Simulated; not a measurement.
# TaS3: one candidate structure, part 2 of 2

Aim: relax TaS3 from this start, A15 type (Pm-3n, No. 223), and see where it ends.

DFT PBE, scalar-relativistic, plane waves, PAW. The steps go on from the part before.

## Step 4: The relaxation

input.yaml reads:

```yaml
crystal:
  lattice:
    - [4.9543228886, 0.0, 0.0]
    - [0.0, 4.9543228886, 0.0]
    - [0.0, 0.0, 4.9543228886]
  atoms:
    - { symbol: Ta, position: [0.0, 0.0, 0.0] }
    - { symbol: Ta, position: [0.5, 0.5, 0.5] }
    - { symbol: S, position: [0.0, 0.5, 0.25] }
    - { symbol: S, position: [0.0, 0.5, 0.75] }
    - { symbol: S, position: [0.25, 0.0, 0.5] }
    - { symbol: S, position: [0.75, 0.0, 0.5] }
    - { symbol: S, position: [0.5, 0.75, 0.0] }
    - { symbol: S, position: [0.5, 0.25, 0.0] }
basis:
  ecutwfc: 420
kpoints:
  mp_grid: { grid: [8, 8, 8] }
hamiltonian:
  xc: pbe
scf:
  occupations: { method: gaussian, width: 0.1 }
output:
  forces: true
  stress: true
  eigenvalues: true
relax:
  adjacent_minimum: "off"
  f_tol: 0.01
  max_steps: 80
  cell: { stress_tol: 0.05 }
```

Command:

```sh
$ dft run input.yaml --threads 1 --pin off --max-ram 2560MiB --backend cpu --events-out ev --progress --plain --runs-dir out
```

The log of the run, cut to the lines that bear on the results:

```text
Warning: RAYON_NUM_THREADS=1 ignored (pool sized by the plan → 1); use --threads N
[...]
Pseudopotentials: kind: paw
Pseudopotential: Ta, paw, valence charge 13, recommended cutoff 420 eV (normal), Ta.paw
Pseudopotential: S, paw, valence charge 6, recommended cutoff 420 eV (normal), S.paw
Functional definition: PBE
[...]
Crystal: 8 atoms, lattice volume = 121.605 Å³
Basis set: ecut = 420 eV, 2373 PW (Γ), exchange–correlation on 72×72×72 points (8 copies of the dense FFT grid, shifted against one another)
Bands: 39, of which v1, the nominal top of the filled ones, is band 31 counted from 1 (30 counted from 0)
Symmetry: 48 space group operations
Space group: Pm-3n (ITA 223), of the structure as read, at distance tolerance 5.0e-5 Å
k-points: 35 of 512
[...]
SCF iter   1: F=—  HF=-25277.767303 eV  |F-HF|=—  |Δ(HF+E_count)|=         —  Δρ=6.33e-3  dr2=5.68e-2  ethr=1.77e-3  ⟨swp⟩=5.3  Hψ=5746  notcnv=0
[...]
--- Band table (eV; the first three rows and the last of 35) ---
[...]
--- Relaxed structure (3 steps of the walk, 3 accepted, 1 SCFs on fresh bases) ---
  F+E_penalty+E_count = -25277.76224775 eV   max|allowed force component| = 7.228e-17 eV/Å   (the final SCF, on the basis selected at the relaxed cell)
  cell:  # Å, volume = 121.4496 Å³
    - [4.952206492936903, 1.765435782354966e-34, -6.419766481290786e-35]
    - [1.765435782354966e-34, 4.952206492936903, -2.0061770254033706e-36]
    - [-6.419766481290786e-35, -2.0061770254033706e-36, 4.952206492936903]
  atoms:
    - { symbol: Ta, position: [1.0877557146891292e-34, -1.865230250641899e-35, 2.8345425789944743e-36] }
    - { symbol: Ta, position: [0.5, 0.5, 0.5] }
    - { symbol: S, position: [-1.4734559727594489e-34, 0.5, 0.25] }
    - { symbol: S, position: [-1.570640289753545e-34, 0.5, 0.75] }
    - { symbol: S, position: [0.25, 1.6172077749798823e-35, 0.5] }
    - { symbol: S, position: [0.75, -5.694393573872835e-36, 0.5] }
    - { symbol: S, position: [0.5, 0.75, -3.806385748935436e-35] }
    - { symbol: S, position: [0.5, 0.25, -1.6197386165682707e-36] }
```

Run time: 37 s. Hardware: 1 thread of Arm Neoverse V2, shared host; peak memory 0.43 GiB.

Step by step:

| step | energy from step 1 (eV/cell) | largest force component (eV/Å) | pressure (GPa) | volume (Å³) |
| --- | --- | --- | --- | --- |
| 1 | 0.0000 | 0.0000 | -0.18 | 121.61 |
| 2 | -0.0001 | 0.0000 | 0.08 | 121.38 |
| 3 | -0.0001 | 0.0000 | 0.00 | 121.45 |
| 4 | -0.0001 | 0.0000 | 0.00 | 121.45 |

Step 1 is the start. Step 4 repeats the geometry before it on a plane-wave basis chosen anew for that cell, so its energy need not be comparable with the rows above.

|  | before | after | change |
| --- | --- | --- | --- |
| a (Å) | 4.954 | 4.952 | 0.0 % |
| b (Å) | 4.954 | 4.952 | 0.0 % |
| c (Å) | 4.954 | 4.952 | 0.0 % |
| volume (Å³/atom) | 15.20 | 15.18 | -0.1 % |
| shortest distance (Å) | 2.477 | 2.476 | 0.0 % |
| space group (0.01 Å) | Pm-3n | Pm-3n | same |

The run keeps the 48 symmetry operations of the start, so it could not have lowered the symmetry.

## Step 5: Changed: lower_state_search off

input.yaml, as its differences from that of step 4:

```diff
@@ -22,6 +22,7 @@
   occupations: { method: gaussian, width: 0.1 }
+  lower_state_search: "off"
 output:
   forces: true
+  eigenvalues: true
   stress: true
-  eigenvalues: true
 relax:
```

Command:

```sh
$ dft run input.yaml --threads 1 --pin off --max-ram 2560MiB --backend cpu --events-out ev --progress --plain --runs-dir out
```

The log of the run, cut to the lines that bear on the results:

```text
Warning: RAYON_NUM_THREADS=1 ignored (pool sized by the plan → 1); use --threads N
[...]
[... 4 set-up lines as earlier in the session ...]
[...]
Crystal: 8 atoms, lattice volume = 121.605 Å³
Basis set: ecut = 420 eV, 2373 PW (Γ), exchange–correlation on 72×72×72 points (8 copies of the dense FFT grid, shifted against one another)
Bands: 39, of which v1, the nominal top of the filled ones, is band 31 counted from 1 (30 counted from 0)
[... 2 set-up lines as earlier in the session ...]
k-points: 35 of 512
[...]
SCF iter   1: F=—  HF=-25277.767303 eV  |F-HF|=—  |Δ(HF+E_count)|=         —  Δρ=6.33e-3  dr2=5.68e-2  ethr=1.77e-3  ⟨swp⟩=5.3  Hψ=5746  notcnv=0
[...]
--- Band table (eV; the first three rows and the last of 35) ---
[...]
--- Relaxed structure (3 steps of the walk, 3 accepted, 1 SCFs on fresh bases) ---
  F+E_penalty+E_count = -25277.76224775 eV   max|allowed force component| = 7.228e-17 eV/Å   (the final SCF, on the basis selected at the relaxed cell)
  cell:  # Å, volume = 121.4496 Å³
    - [4.952206492936903, 1.765435782354966e-34, -6.419766481290786e-35]
    - [1.765435782354966e-34, 4.952206492936903, -2.0061770254033706e-36]
    - [-6.419766481290786e-35, -2.0061770254033706e-36, 4.952206492936903]
  atoms:
    - { symbol: Ta, position: [1.0877557146891292e-34, -1.865230250641899e-35, 2.8345425789944743e-36] }
    - { symbol: Ta, position: [0.5, 0.5, 0.5] }
    - { symbol: S, position: [-1.4734559727594489e-34, 0.5, 0.25] }
    - { symbol: S, position: [-1.570640289753545e-34, 0.5, 0.75] }
    - { symbol: S, position: [0.25, 1.6172077749798823e-35, 0.5] }
    - { symbol: S, position: [0.75, -5.694393573872835e-36, 0.5] }
    - { symbol: S, position: [0.5, 0.75, -3.806385748935436e-35] }
    - { symbol: S, position: [0.5, 0.25, -1.6197386165682707e-36] }
```

Wall time 37 s (1 thread of Arm Neoverse V2, shared host); peak memory 0.43 GiB.

```
    run     ending  energy change  pressure (GPa)  gap (eV)  force (eV/Å)  cycles  time
 step 4  converged              0             0.0      0.00          0.00       -  37 s
variant  converged   0.0 meV/atom             0.0      0.00          0.00       -  37 s
```

The changed input (search for lower states) leaves the energy the same to the digits printed.

## Step 6: Results

What follows sums up all 2 parts. Changes of volume or cell count from the first structure of part 1.

Formation energies count from the elements, computed with the same settings in runs not shown here.

```
                          quantity                                                                      value
                              cell  a = 4.952 Å, b = 4.952 Å, c = 4.952 Å, α = 90.00°, β = 90.00°, γ = 90.00°
                       space group                                                            Pm-3n (No. 223)
                            volume                                                              15.18 Å³/atom
                   gap on the mesh                                                               none (metal)
formation energy from the elements                                                             -0.112 eV/atom
```

The space group stayed Pm-3n, and from the first guess the volume went from 20.68 to 15.18 Å³/atom. With -0.11 eV/atom it lies under the elements, which doesn't yet make it stable against other compounds of them. Spin-orbit coupling is left out for Ta.
